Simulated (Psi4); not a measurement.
# C2H2N2Si (SMILES N#C[SiH2]C#N): a chain of runs, part 3 of 3

Psi4 1.11.

## 5. The energy at MP2/def2-QZVPP (density fitting, density fitting for correlation) (run 10)

The input, job.in:

```
memory 3300 mb

molecule {
  0 1
  N      0.082807    -2.455595     1.105754
  C      0.218216    -1.380288     0.717846
  Si     0.478394     0.338297     0.117317
  C     -0.972365     0.773063    -0.925821
  N     -1.870831     1.072848    -1.580024
  H      0.527779     1.249765     1.274671
  H      1.696250     0.377711    -0.712117
  symmetry c1
}

set globals {
  basis def2-QZVPP
  scf_type df
  num_frozen_docc 9
}

e = energy("mp2")
print_variables()
```

Started as:

```
psi4 -i job.in -o job.out -n 2
```

job.out, shortened:

```text
[...]
  Running in c1 symmetry.
[...]
  Nuclear repulsion =  163.596681698475066
[...]
  Multiplicity = 1
[...]
  Nalpha       = 21
  Nbeta        = 21
[...]
    Number of basis functions: 358
[...]
   @DF-RHF iter   1:  -474.68777956481841   -1.53516e+00   1.42189e-03 DIIS/ADIIS
[...]
   @DF-RHF iter  12:  -474.82974294094925   -3.63798e-11   6.87683e-09 DIIS
[...]
    Orbital Energies [Eh]
    ---------------------
    Doubly Occupied:
       1A    -68.871601     2A    -15.612132     3A    -15.612131
       4A    -11.280607     5A    -11.280602     6A     -6.216705
       7A     -4.324031     8A     -4.323531     9A     -4.322892
      10A     -1.249208    11A     -1.247200    12A     -0.874855
      13A     -0.718772    14A     -0.636507    15A     -0.580319
      16A     -0.578840    17A     -0.576521    18A     -0.510069
      19A     -0.507291    20A     -0.499499    21A     -0.493008
[...]
  @DF-RHF Final Energy:  -474.82974294094925
   => Energetics <=
    Nuclear Repulsion Energy =            163.5966816984750665
    One-Electron Energy =                -976.2202030847469132
    Two-Electron Energy =                 337.7937784453225731
    Total Energy =                       -474.8297429409492452
[...]
```

Run time: 18 s. Hardware: 2 threads of AMD EPYC 7R43 (Zen 3), shared host; peak memory 1.1 GiB.

## 6. The series

```tsv
run	level	geom maxiter	max force g convergence	energy (Eh)	dipole moment (D)	HOMO energy (eV)	LUMO energy (eV)	wall time
1	PBE-D4/def2-SVP (density fitting)	40	0.0005	-475.779335	3.44	-8.75	-2.50	43 s
2	PBE0-D4/def2-TZVP (density fitting)	80	0.0002	-476.120114	3.65	-10.32	-1.65	77 s
3	PBE0-D4/def2-TZVP (density fitting)	–	–	-476.120114	3.65	–	–	8 min
4	PBE-D4/def2-TZVPP (density fitting)	–	–	-476.096242	3.53	-8.99	-2.62	26 s
5	r2SCAN-D4/def2-TZVPP (density fitting)	–	–	-476.332171	3.60	-9.29	-2.45	52 s
6	B3LYP-D4/def2-TZVPP (density fitting)	–	–	-476.499149	3.65	-10.08	-1.85	16 s
7	PBE0-D4/def2-TZVPP (density fitting)	–	–	-476.120456	3.65	-10.32	-1.65	15 s
8	wB97M-V/def2-TZVPP (density fitting)	–	–	-476.396786	3.64	-12.65	0.43	46 s
9	CCSD(T)/def2-TZVPP (density fitting, density fitting for correlation)	–	–	-475.653065	–	-13.41	2.03	7.4 min
10	MP2/def2-QZVPP (density fitting, density fitting for correlation)	–	–	-475.663945	–	-13.42	1.87	18 s
```

## 7. What came out

This closing draws on all 3 parts.

| quantity | value |
| --- | --- |
| run 10, MP2/def2-QZVPP: total energy | -475.66395 Eh |
| run 10, MP2/def2-QZVPP: HOMO energy (Hartree–Fock orbitals) | -13.42 eV |
| run 10, MP2/def2-QZVPP: LUMO energy (Hartree–Fock orbitals) | 1.87 eV |
| run 10, MP2/def2-QZVPP: HOMO–LUMO gap (Hartree–Fock orbitals) | 15.28 eV |
| run 10, MP2/def2-QZVPP: correlation energy (9 core orbitals frozen) | -834.2 mEh |

What this shows: Over runs 3, 4, 5, 6, 7, 8 the dipole moment (its size) runs from 3.53 D (PBE-D4/def2-TZVPP) to 3.65 D (B3LYP-D4/def2-TZVPP). Over runs 4, 5, 6, 7, 8 the HOMO–LUMO gap runs from 6.37 eV (PBE-D4/def2-TZVPP) to 13.08 eV (wB97M-V/def2-TZVPP). Totals of different functionals can't be ranked against each other. All runs together took 20 min, the longest 8 min.
